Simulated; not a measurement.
# TiRu3: a trial structure relaxed, part 2 of 2

The task: take a trial cell of TiRu3 to zero force and stress.

DFT PBE, scalar-relativistic, plane waves, PAW.

## Step 5: Final relaxation

The end of the coarse run is made exact in the group found at a tolerance of 0.06 Å and reduced to its primitive cell.

Contents of input.yaml:

```yaml
crystal:
  lattice:
    - [-2.5223419037, 2.5223419037, 2.5223419037]
    - [2.5223419037, -2.5223419037, 2.5223419037]
    - [2.5223419037, 2.5223419037, -2.5223419037]
  atoms:
    - { symbol: Ti, position: [0.0, 0.0, 0.0] }
    - { symbol: Ru, position: [0.0, 0.5, 0.5] }
    - { symbol: Ru, position: [0.5, 0.0, 0.5] }
    - { symbol: Ru, position: [0.5, 0.5, 0.0] }
basis:
  ecutwfc: 420
kpoints:
  mp_grid: { grid: [14, 14, 14] }
hamiltonian:
  xc: pbe
scf:
  occupations: { method: gaussian, width: 0.1 }
output:
  forces: true
  stress: true
  eigenvalues: true
  write_density: true
  write_potential: true
  elf: true
  volumetric_format: npy
relax:
  adjacent_minimum: "off"
  f_tol: 0.01
  max_steps: 80
  cell: { stress_tol: 0.05 }
```

Command:

```sh
dft run input.yaml --threads 1 --pin off --max-ram 2560MiB --backend cpu --events-out ev --progress --plain --runs-dir out
```

The log of the run:

```text
Warning: RAYON_NUM_THREADS=1 ignored (pool sized by the plan → 1); use --threads N
Engine: dft, aarch64-unknown-linux-gnu
Pseudopotentials: kind: paw
Pseudopotential: Ti, paw, valence charge 12, recommended cutoff 420 eV (normal), Ti.paw
Pseudopotential: Ru, paw, valence charge 16, recommended cutoff 420 eV (normal), Ru.paw
Functional definition: PBE
  parameter kappa = 0.804
  parameter beta = 0.06672455060314922
  exchange = pbe_x(kappa = kappa, mu = beta*pi^2/3)
  correlation = pbe_c(beta = beta)
Crystal: 4 atoms, lattice volume = 64.191 Å³
Basis set: ecut = 420 eV, 1253 PW (Γ), exchange–correlation on 60×60×60 points (8 copies of the dense FFT grid, shifted against one another)
Bands: 36, of which v1, the nominal top of the filled ones, is band 30 counted from 1 (29 counted from 0)
Symmetry: 48 space group operations
Space group: Im-3m (ITA 229), of the structure as read, at distance tolerance 4.0e-5 Å
k-points: 104 of 2744
Non-local potential: Ti, projectors of the file, l = 0: 3, l = 1: 2, l = 2: 3, l = 3: 1
Non-local potential: Ru, projectors of the file, l = 0: 3, l = 1: 2, l = 2: 2, l = 3: 1
PAW form: soft (Blöchl's): semilocal exchange-correlation on the pseudo side does not see the compensation charge
PAW one-centre angular grid: Ti, 590 points (default); XC on 64 Gauss nodes
PAW one-centre angular grid: Ru, 590 points (default); XC on 64 Gauss nodes
Initial density: superposition of atomic densities (neutral atoms: chi_scale 0, normalization atom), corrected by the library's trained network
Initial wavefunctions: pseudopotential atomic-orbital guess
Functional: x = pbe(κ = 0.804, μ = 0.2195149727645171), c = pbe(β = 0.06672455060314922)
SCF iter   1: F=—  HF=-20133.199879 eV  |F-HF|=—  |Δ(HF+E_count)|=         —  Δρ=9.72e-3  dr2=4.53e-2  ethr=1.77e-3  ⟨swp⟩=4.3  Hψ=11563  notcnv=0
preconditioner: auto → Kerker (q_TF=auto, 2.698 Å⁻¹)  [metal: Δε(μ)=0.003 eV  Ē_g=3.932 eV  σ=0.100 eV  W_gap=0.02  n_scr=18 (ndim 8)  ℏωp=24.5 eV  f_vac=0.000  D(μ)=6.51/eV (n_scr^D=78)]
SCF iter   2: F=—  HF=-20133.195264 eV  |F-HF|=—  |Δ(HF+E_count)|=   4.62e-3  Δρ=4.75e-3  dr2=1.43e-2  ethr=7.55e-5  ⟨swp⟩=1.1  Hψ=4638  notcnv=0
SCF iter   3: F=—  HF=-20133.192620 eV  |F-HF|=—  |Δ(HF+E_count)|=   2.64e-3  Δρ=6.89e-4  dr2=2.94e-4  ethr=2.39e-5  ⟨swp⟩=2.5  Hψ=6291  notcnv=0  defer=2
SCF iter   4: F=—  HF=-20133.192590 eV  |F-HF|=—  |Δ(HF+E_count)|=   3.01e-5  Δρ=1.29e-4  dr2=6.07e-6  ethr=4.90e-7  ⟨swp⟩=2.1  Hψ=5823  notcnv=0  defer=2
SCF iter   5: F=—  HF=-20133.192587 eV  |F-HF|=—  |Δ(HF+E_count)|=   2.86e-6  Δρ=3.91e-5  dr2=1.38e-6  ethr=1.01e-8  ⟨swp⟩=2.4  Hψ=6859  notcnv=0  defer=2
SCF iter   6: F=-20133.192587 eV  HF=-20133.192587 eV  |F-HF|=1.50e-8  |Δ(HF+E_count)|=   3.57e-8  Δρ=8.09e-6  dr2=2.49e-8  ethr=1.67e-10  ⟨swp⟩=7.3  Hψ=24565  notcnv=0
SCF 1 converged in 6 iterations: F = -20133.192587 eV  dr2 = 2.49e-8
relax step   1: F+E_penalty+E_count = -20133.19258723 eV  Δ(F+E_penalty+E_count) = +0.000e0 eV  max|allowed force component| = 2.909e-29 eV/Å  Δτ_max = 0.0000 Å  P = +0.187 GPa  Ω = 64.191 Å³  (6 SCF iters, dr2 threshold 1.00e-7 eV, accepted)
Crystal: 4 atoms, lattice volume = 64.286 Å³
Initial density: handed on by an earlier stage of this run
Initial wavefunctions: those handed on with the density
iter 1 solved again at ethr=3.96e-7 eV; its pass at ethr=3.10e-3 eV (dr2=2.38e-4 eV) is discarded
SCF iter   1: F=—  HF=-20133.192605 eV  |F-HF|=—  |Δ(HF+E_count)|=         —  Δρ=4.26e-4  dr2=2.36e-4  ethr=3.96e-7  ⟨swp⟩=2.0  Hψ=13308  notcnv=0
preconditioner: auto → Kerker (q_TF=auto, 2.697 Å⁻¹)  [metal: Δε(μ)=0.002 eV  Ē_g=3.942 eV  σ=0.100 eV  W_gap=0.01  n_scr=18 (ndim 8)  ℏωp=24.5 eV  f_vac=0.000  D(μ)=6.61/eV (n_scr^D=78)]
SCF iter   2: F=—  HF=-20133.192591 eV  |F-HF|=—  |Δ(HF+E_count)|=   1.37e-5  Δρ=1.84e-4  dr2=4.92e-5  ethr=3.93e-7  ⟨swp⟩=1.2  Hψ=3764  notcnv=0
SCF iter   3: F=—  HF=-20133.192581 eV  |F-HF|=—  |Δ(HF+E_count)|=   1.03e-5  Δρ=2.46e-5  dr2=5.22e-7  ethr=8.20e-8  ⟨swp⟩=2.0  Hψ=4190  notcnv=0
iter 4 did not close the SCF: its close was put off for the readings that it lacked (scf_convergence_deferred on its scf_iter line)
SCF iter   4: F=-20133.192581 eV  HF=-20133.192581 eV  |F-HF|=9.22e-9  |Δ(HF+E_count)|=   7.39e-8  Δρ=5.39e-6  dr2=1.73e-8  ethr=8.69e-10  ⟨swp⟩=2.5  Hψ=6158  notcnv=0
iter 5 did not close the SCF: its close was put off for the readings that it lacked (scf_convergence_deferred on its scf_iter line)
SCF iter   5: F=-20133.192581 eV  HF=-20133.192581 eV  |F-HF|=9.13e-10  |Δ(HF+E_count)|=   1.96e-9  Δρ=1.46e-6  dr2=1.68e-9  ethr=2.88e-11  ⟨swp⟩=2.0  Hψ=6509  notcnv=0
SCF iter   6: F=-20133.192581 eV  HF=-20133.192581 eV  |F-HF|=1.09e-11  |Δ(HF+E_count)|=  1.60e-10  Δρ=3.78e-7  dr2=7.95e-11  ethr=2.80e-12  ⟨swp⟩=4.3  Hψ=20078  notcnv=0
SCF 2 converged in 6 iterations: F = -20133.192581 eV  dr2 = 7.95e-11
relax step   2: F+E_penalty+E_count = -20133.19258071 eV  Δ(F+E_penalty+E_count) = +6.527e-6 eV  max|allowed force component| = 2.764e-29 eV/Å  Δτ_max = 0.0000 Å  P = -0.092 GPa  Ω = 64.286 Å³  energy of the carried Pulay correction = -3.451e-5 eV  (6 SCF iters, dr2 threshold 8.73e-8 eV, accepted)
Crystal: 4 atoms, lattice volume = 64.254 Å³
iter 1 solved again at ethr=4.36e-8 eV; its pass at ethr=3.10e-3 eV (dr2=2.62e-5 eV) is discarded
SCF iter   1: F=—  HF=-20133.192607 eV  |F-HF|=—  |Δ(HF+E_count)|=         —  Δρ=1.41e-4  dr2=2.58e-5  ethr=4.36e-8  ⟨swp⟩=2.0  Hψ=13305  notcnv=0
preconditioner: auto → Kerker (q_TF=auto, 2.697 Å⁻¹)  [metal: Δε(μ)=0.004 eV  Ē_g=3.942 eV  σ=0.100 eV  W_gap=0.02  n_scr=18 (ndim 8)  ℏωp=24.5 eV  f_vac=0.000  D(μ)=6.60/eV (n_scr^D=78)]
SCF iter   2: F=—  HF=-20133.192607 eV  |F-HF|=—  |Δ(HF+E_count)|=   3.74e-7  Δρ=6.10e-5  dr2=5.41e-6  ethr=4.31e-8  ⟨swp⟩=1.2  Hψ=3764  notcnv=0
SCF iter   3: F=—  HF=-20133.192601 eV  |F-HF|=—  |Δ(HF+E_count)|=   5.62e-6  Δρ=8.12e-6  dr2=6.04e-8  ethr=9.01e-9  ⟨swp⟩=2.0  Hψ=4186  notcnv=0
iter 4 did not close the SCF: its close was put off for the readings that it lacked (scf_convergence_deferred on its scf_iter line)
SCF iter   4: F=-20133.192601 eV  HF=-20133.192601 eV  |F-HF|=8.91e-10  |Δ(HF+E_count)|=   8.95e-9  Δρ=1.79e-6  dr2=1.78e-9  ethr=1.01e-10  ⟨swp⟩=2.3  Hψ=5902  notcnv=0
iter 5 did not close the SCF: its close was put off for the readings that it lacked (scf_convergence_deferred on its scf_iter line)
SCF iter   5: F=-20133.192601 eV  HF=-20133.192601 eV  |F-HF|=1.16e-10  |Δ(HF+E_count)|=  1.49e-10  Δρ=4.91e-7  dr2=1.99e-10  ethr=2.96e-12  ⟨swp⟩=2.0  Hψ=6553  notcnv=0
SCF iter   6: F=-20133.192601 eV  HF=-20133.192601 eV  |F-HF|=7.28e-12  |Δ(HF+E_count)|=  2.18e-11  Δρ=1.23e-7  dr2=9.29e-12  ethr=1.00e-12  ⟨swp⟩=4.0  Hψ=17339  notcnv=0
SCF 3 converged in 6 iterations: F = -20133.192601 eV  dr2 = 9.29e-12
relax step   3: F+E_penalty+E_count = -20133.19260126 eV  Δ(F+E_penalty+E_count) = -2.055e-5 eV  max|allowed force component| = 1.418e-28 eV/Å  Δτ_max = 0.0000 Å  P = -0.000 GPa  Ω = 64.254 Å³  energy of the carried Pulay correction = -2.308e-5 eV  (6 SCF iters, accepted)
Initial wavefunctions: pseudopotential atomic-orbital guess (no wavefunctions were taken with the density)
iter 1 solved again at ethr=4.36e-8 eV; its pass at ethr=3.10e-3 eV (dr2=2.61e-5 eV) is discarded
SCF iter   1: F=—  HF=-20133.192616 eV  |F-HF|=—  |Δ(HF+E_count)|=         —  Δρ=1.87e-6  dr2=7.98e-10  ethr=4.36e-8  ⟨swp⟩=3.0  Hψ=22819  notcnv=0
eigensolver tolerance schedule: the retry pair's looser diagonalisation over-reported the residual by 32745.75 of it (diagonalisation noise at 0.85 of the residual, at the tolerance the schedule requests for it); recorded, not acted on — ethr = c·dr2/N_el stays at c = 1.0e-1
preconditioner: auto → Kerker (q_TF=auto, 2.697 Å⁻¹)  [metal: Δε(μ)=0.002 eV  Ē_g=3.943 eV  σ=0.100 eV  W_gap=0.01  n_scr=18 (ndim 8)  ℏωp=24.5 eV  f_vac=0.000  D(μ)=6.60/eV (n_scr^D=78)]
SCF iter   2: F=—  HF=-20133.192617 eV  |F-HF|=—  |Δ(HF+E_count)|=   3.54e-7  Δρ=1.06e-6  dr2=1.90e-10  ethr=1.33e-12  ⟨swp⟩=3.0  Hψ=8968  notcnv=0
SCF iter   3: F=—  HF=-20133.192617 eV  |F-HF|=—  |Δ(HF+E_count)|=  3.64e-12  Δρ=5.21e-7  dr2=4.56e-11  ethr=1.00e-12  ⟨swp⟩=1.0  Hψ=3744  notcnv=0
iter 4 did not close the SCF: its close was put off for the readings that it lacked (scf_convergence_deferred on its scf_iter line)
SCF iter   4: F=-20133.192617 eV  HF=-20133.192617 eV  |F-HF|=0.00e0  |Δ(HF+E_count)|=    0.00e0  Δρ=2.36e-8  dr2=1.24e-13  ethr=1.00e-12  ⟨swp⟩=1.0  Hψ=3744  notcnv=0
iter 5 did not close the SCF: its close was put off for the readings that it lacked (scf_convergence_deferred on its scf_iter line)
SCF iter   5: F=-20133.192617 eV  HF=-20133.192617 eV  |F-HF|=0.00e0  |Δ(HF+E_count)|=    0.00e0  Δρ=5.03e-9  dr2=1.14e-14  ethr=1.00e-12  ⟨swp⟩=1.0  Hψ=3744  notcnv=0
iter 6 did not close the SCF: its close was put off for the readings that it lacked (scf_convergence_deferred on its scf_iter line)
SCF iter   6: F=-20133.192617 eV  HF=-20133.192617 eV  |F-HF|=7.28e-12  |Δ(HF+E_count)|=    0.00e0  Δρ=1.84e-9  dr2=8.48e-16  ethr=1.00e-12  ⟨swp⟩=1.0  Hψ=3744  notcnv=0
iter 7 did not close the SCF: its close was put off for the readings that it lacked (scf_convergence_deferred on its scf_iter line)
SCF iter   7: F=-20133.192617 eV  HF=-20133.192617 eV  |F-HF|=1.09e-11  |Δ(HF+E_count)|=  3.64e-12  Δρ=5.94e-10  dr2=1.86e-16  ethr=1.00e-12  ⟨swp⟩=1.0  Hψ=3744  notcnv=0
SCF iter   8: F=-20133.192617 eV  HF=-20133.192617 eV  |F-HF|=0.00e0  |Δ(HF+E_count)|=  3.64e-12  Δρ=2.00e-10  dr2=9.77e-18  ethr=1.00e-12  ⟨swp⟩=2.0  Hψ=8513  notcnv=0
SCF 4 converged in 8 iterations: F = -20133.192617 eV  dr2 = 9.77e-18
relax step   4: F+E_penalty+E_count = -20133.19261661 eV  Δ(F+E_penalty+E_count) = -1.535e-5 eV  max|allowed force component| = 1.378e-28 eV/Å  Δτ_max = 0.0000 Å  P = -0.000 GPa  Ω = 64.254 Å³  stress off target by 3.11e-4 GPa  SCF on the basis re-selected at this cell (its energy is not comparable with the rows above)  (8 SCF iters)
basis re-selected at this cell: Δ(F+E_penalty+E_count) = -1.535e-5 eV, ΔP = -0.000 GPa vs the last step (what re-selecting the basis moved, of the pressure what is left beyond the Pulay correction that the steps carried, after the strain that the cell walked since its last selection, with what the two solves' SCF thresholds leave and, on support functions, any second-order correction that the steps lacked; it is no measure of the basis error at this ecutwfc). This SCF's stress stands 3.11e-4 GPa from its target on what of the cell is left free (relax.cell.stress_tol is 5.00e-2 GPa) and its largest allowed force component is 1.38e-28 eV/Å (relax.f_tol is 1.00e-2 eV/Å): within both
SCF converged after 8 iterations
Free energy (F): -20133.192617 eV
Harris-Foulkes:  -20133.192617 eV  (|F-HF|=0.00e0)
Internal energy: -20133.159614 eV  (E = F + TS)
E sigma→0 (E₀):  -20133.176115 eV
Entropy (-TS):   -0.033002 eV (-8.251 meV/atom)
Fermi energy:    18.105056 eV
--- Per-component energies (eV) ---
  E_band       = -506.605107
  E_kinetic    = 1821.173078
  E_local      = -5428.606330  (includes V_loc(G=0)·N_el)
  E_nonlocal   = 1044.865789
  E_hartree    = 1867.688024
  E_xc         = -667.441561
  E_vxc        = -837.243225  (∫ρ·V_xc dr)
  E_paw        = -11433.601898  (= ΣΔE_a)
  E_vpaw       = -842.170055  (= ΣTr[D̂ρ^β])
  E_aug_tail   = -0.000413  (compensation charges beyond the density's cutoff)
  E_ewald      = -7337.236304
  E_smearing   = -0.033002  (= −TS)
  E_closure    = -0.000000  (closes the sum)
  Σ components = -20133.192617   (vs F -20133.192617, Δ=0.00e0)
--- Forces (eV/Å), atoms counted from 1 ---
  atom   1  Ti    -0.00000000     0.00000000    -0.00000000
  atom   2  Ru     0.00000000    -0.00000000    -0.00000000
  atom   3  Ru     0.00000000    -0.00000000    -0.00000000
  atom   4  Ru     0.00000000    -0.00000000     0.00000000
  max |Σ_I F_I| component: 4.13e-28 eV/Å
--- Stress (GPa, compression-positive) ---
       -0.000311       0.000000       0.000000
       -0.000000      -0.000311       0.000000
       -0.000000      -0.000000      -0.000311
  P = ⅓ Tr σ = -0.0003 GPa (-0.003 kbar)
--- Band table (eV; the first three rows and the last of 104) ---
  k-point 0: bands = ["-54.5900", "-54.4040", "-54.4040", "-38.9662", "-25.0403", "-25.0403", "-25.0403", "-24.4245", "-24.4245", "-24.4245", "-24.0687", "-24.0687", "-24.0687", "-15.2196", "-15.2196", "-15.2196", "11.3144", "12.6592", "12.6592", "12.6592", "13.3769", "13.3769", "14.9281", "15.7738", "15.7738", "17.7744", "17.7744", "17.7744", "18.6098", "18.6098", "18.6098", "20.8108", "20.8108", "20.8108", "21.6172", "22.4325"]
  k-point 1: bands = ["-54.5879", "-54.4061", "-54.4041", "-38.9664", "-25.0405", "-25.0291", "-25.0286", "-24.4242", "-24.4241", "-24.4233", "-24.0814", "-24.0808", "-24.0691", "-15.2223", "-15.2221", "-15.2197", "11.3917", "12.7007", "12.7096", "12.7225", "13.4048", "13.4357", "14.9514", "15.7736", "15.8147", "17.7027", "17.7264", "17.7287", "18.5287", "18.5653", "18.5721", "20.7279", "20.7712", "20.7722", "21.2909", "22.0628"]
  k-point 2: bands = ["-54.5818", "-54.4122", "-54.4043", "-38.9669", "-25.0410", "-24.9959", "-24.9939", "-24.4233", "-24.4230", "-24.4202", "-24.1185", "-24.1163", "-24.0703", "-15.2300", "-15.2291", "-15.2202", "11.6175", "12.8228", "12.8598", "12.9077", "13.4877", "13.6110", "15.0054", "15.7887", "15.9302", "17.5156", "17.5518", "17.5647", "18.3049", "18.4892", "18.4953", "20.4786", "20.5623", "20.6653", "20.6664", "21.4657"]
  k-point 103: bands = ["-54.5255", "-54.5255", "-54.3468", "-38.9658", "-25.0608", "-25.0608", "-25.0608", "-24.4023", "-24.4023", "-24.4023", "-24.0759", "-24.0759", "-24.0759", "-15.2224", "-15.2224", "-15.2224", "13.6866", "13.7772", "13.7772", "13.9997", "13.9997", "13.9997", "14.3190", "15.2943", "15.2943", "17.2662", "17.2662", "17.2662", "17.9139", "17.9139", "17.9139", "18.2816", "18.2816", "18.2816", "20.9571", "20.9571"]
--- Relaxed structure (3 steps of the walk, 3 accepted, 1 SCFs on fresh bases) ---
  F+E_penalty+E_count = -20133.19261661 eV   max|allowed force component| = 1.378e-28 eV/Å   (the final SCF, on the basis selected at the relaxed cell)
  cell:  # Å, volume = 64.2544 Å³
    - [-2.523175863781552, 2.523175863781552, 2.523175863781552]
    - [2.523175863781552, -2.523175863781552, 2.523175863781552]
    - [2.523175863781552, 2.523175863781552, -2.523175863781552]
  atoms:
    - { symbol: Ti, position: [-5.145780180474339e-39, 8.738116967714593e-39, 1.2524634378671094e-38] }
    - { symbol: Ru, position: [-4.407690006404792e-35, 0.49999999999999994, 0.49999999999999994] }
    - { symbol: Ru, position: [0.49999999999999994, 6.410449343694065e-35, 0.49999999999999994] }
    - { symbol: Ru, position: [0.49999999999999994, 0.49999999999999994, -1.2030770027601342e-35] }
```

Run time: 40 s. Hardware: 1 thread of Arm Neoverse V2, shared host; peak memory 0.47 GiB.

Relaxation path:

```csv
step,energy from step 1 (eV/cell),largest force component (eV/Å),pressure (GPa),volume (Å³)
1,0.0000,0.0000,0.19,64.19
2,0.0000,0.0000,-0.09,64.29
3,0.0000,0.0000,0.00,64.25
4,0.0000,0.0000,0.00,64.25
```

Step 1 is the start. Step 4 repeats the geometry before it on a plane-wave basis chosen anew for that cell, so its energy need not be comparable with the rows above.

Lengths and angles in the start's conventional setting:

|  | before | after | change |
| --- | --- | --- | --- |
| a (Å) | 5.045 | 5.046 | 0.0 % |
| b (Å) | 5.045 | 5.046 | 0.0 % |
| c (Å) | 5.045 | 5.046 | 0.0 % |
| volume (Å³/atom) | 16.05 | 16.06 | +0.1 % |
| shortest distance (Å) | 2.522 | 2.523 | 0.0 % |
| space group (0.01 Å) | Im-3m | Im-3m | same |

Forces and stress were held to the start's 48 operations: a distortion of lower symmetry was not tested.

Axes a, b and c in the maps are those of this run's conventional cell (a, b, c = 5.046, 5.046, 5.046 Å).

Density in a lattice plane of the grid's cell (edges 5.05 and 5.05 Å, at 0.000 of the third edge), which holds Ti and Ru.

Values in e/Å³, 12 rows by 12 columns:
```
 6.94  3.65  0.56  0.34  1.05  4.82  7.73  4.82  1.06  0.34  0.56  3.66
 1.09  0.56  0.23  0.22  0.38  1.02  1.78  1.03  0.38  0.22  0.23  0.56
 0.45  0.34  0.22  0.19  0.25  0.41  0.54  0.41  0.25  0.19  0.22  0.34
 1.85  1.05  0.38  0.25  0.37  1.00  1.78  0.99  0.37  0.25  0.38  1.06
 7.86  4.82  1.02  0.41  1.00  4.71  7.73  4.71  0.99  0.41  1.03  4.82
10.16  7.73  1.78  0.54  1.78  7.73 10.16  7.73  1.78  0.54  1.78  7.73
 7.86  4.82  1.03  0.41  0.99  4.71  7.73  4.71  1.00  0.41  1.02  4.82
 1.85  1.06  0.38  0.25  0.37  0.99  1.78  1.00  0.37  0.25  0.38  1.05
 0.45  0.34  0.22  0.19  0.25  0.41  0.54  0.41  0.25  0.19  0.22  0.34
 1.09  0.56  0.23  0.22  0.38  1.03  1.78  1.02  0.38  0.22  0.23  0.56
 6.94  3.66  0.56  0.34  1.06  4.82  7.73  4.82  1.05  0.34  0.56  3.65
10.23  6.94  1.09  0.45  1.85  7.86 10.16  7.86  1.85  0.45  1.09  6.94
```
Columns run along the first of these edges and rows up along the second, over one cell in 12 and 12 even steps from the bottom left corner. Atoms in the plane (fractional): Ti at (0.00, 0.00), Ru at (0.50, 0.00), Ru at (0.50, 0.50), Ru at (0.00, 0.50).

ELF in the same plane.

Ten even steps from ' ' (0.00) to '@' (0.66):
```
--++%%%%==--==++##@@@@%%**%%@@@@##++==--==%%%%++
@@@@%%++::::====++##@@@@@@@@@@##++====::::++%%@@
##**==::..::========**##%%##**========::..::==**
----::::::--======--==========--======--::::::--
============++======================++==========
**++============------======------============++
%%%%**==--====----==++##%%##++==----====--==**%%
@@@@@@##======--==**%%@@@@@@@@**==--======##@@@@
**%%@@@@**======**@@@@%%**%%@@@@**======**@@@@%%
::++@@@@##======##@@@@++::++@@@@##======##@@@@++
**%%@@@@**======**@@@@%%**%%@@@@**======**@@@@%%
@@@@@@##======--==**@@@@@@@@%%**==--======##@@@@
%%%%**==--====----==++##%%##++==----====--==**%%
**++============------======------============++
============++======================++==========
----::::::--======--==========--======--::::::--
##**==::..::========**##%%##**========::..::==**
@@@@%%++::::====++##@@@@@@@@@@##++====::::++%%@@
--++%%%%==--==++##@@@@%%**%%@@@@##++==--==%%%%++
  ..%%@@**--==++##@@@@++::++@@@@##++==--**@@%%..
```
Columns run along the first of these edges and rows up along the second, over one cell in 24 and 20 even steps from the bottom left corner. Atoms in the plane (fractional): Ti at (0.00, 0.00), Ru at (0.50, 0.00), Ru at (0.50, 0.50), Ru at (0.00, 0.50).

Both are smooth fields of the valence electrons: close to the nuclei they are not physical.

## Step 6: Changed: xc_grid 4, dispersion d3bjatm

Contents of input.yaml:

```yaml
crystal:
  lattice:
    - [-2.5231758638, 2.5231758638, 2.5231758638]
    - [2.5231758638, -2.5231758638, 2.5231758638]
    - [2.5231758638, 2.5231758638, -2.5231758638]
  atoms:
    - { symbol: Ti, position: [0.0, 0.0, 0.0] }
    - { symbol: Ru, position: [0.0, 0.5, 0.5] }
    - { symbol: Ru, position: [0.5, 0.0, 0.5] }
    - { symbol: Ru, position: [0.5, 0.5, 0.0] }
basis:
  ecutwfc: 420
  xc_grid: 4
kpoints:
  mp_grid: { grid: [14, 14, 14] }
hamiltonian:
  xc: pbe
  dispersion: d3bjatm
scf:
  occupations: { method: gaussian, width: 0.1 }
output:
  forces: true
  eigenvalues: true
  stress: true
```

Command:

```sh
dft run input.yaml --threads 1 --pin off --max-ram 2560MiB --backend cpu --events-out ev --progress --plain --runs-dir out
```

The log of the run, cut to the lines that bear on the results:

```text
Warning: RAYON_NUM_THREADS=1 ignored (pool sized by the plan → 1); use --threads N
[...]
[... 4 set-up lines as earlier in the session ...]
[...]
Crystal: 4 atoms, lattice volume = 64.254 Å³
[...]
--- Forces (eV/Å), atoms counted from 1 ---
  atom   1  Ti    -0.00000000     0.00000000     0.00000000
  atom   2  Ru     0.00000000    -0.00000000    -0.00000000
  atom   3  Ru     0.00000000    -0.00000000     0.00000000
  atom   4  Ru     0.00000000     0.00000000    -0.00000000
[...]
--- Stress (GPa, compression-positive) ---
       -4.277912       0.000000       0.000000
        0.000000      -4.277912       0.000000
        0.000000      -0.000000      -4.277912
  P = ⅓ Tr σ = -4.2779 GPa (-42.779 kbar)
--- Band table (eV; the first three rows and the last of 104) ---
[...]
```

Wall time 9.2 s (1 thread of Arm Neoverse V2, shared host); peak memory 0.52 GiB.

| run | ending | energy change | pressure (GPa) | gap (eV) | force (eV/Å) | cycles | time |
| --- | --- | --- | --- | --- | --- | --- | --- |
| step 5 | converged | 0 | 0.0 | 0.00 | 0.00 | - | 40 s |
| variant | converged | -489.4 meV/atom (offset of the dispersion model) | -4.3 | 0.00 | 0.00 | 6 | 9.2 s |

Changing the numerical grids and dispersion term moves the energy by -489.4 meV/atom, and the pressure goes from 0.0 to -4.3 GPa.

## Step 7: What came out

The summary covers parts 1 to 2. Changes of volume or cell count from the first structure of part 1.

| quantity | value |
| --- | --- |
| symmetry at the end (tolerance 0.05 Å) | space group Im-3m (No. 229) |
| conventional cell | a = 5.046 Å, b = 5.046 Å, c = 5.046 Å, α = 90.00°, β = 90.00°, γ = 90.00° |
| volume | 16.06 Å³/atom |
| energy over the elements | +0.64 eV/atom |
| gap on the mesh | none (metal) |

The space group Im-3m (No. 229) is kept, and the volume per atom grows by 17.6 % from the first guess. The formation energy is positive, so the separate elements lie lower. No finished test with a distortion of lower symmetry is shown, so the end may be a saddle point. Other magnetic orders were not searched.
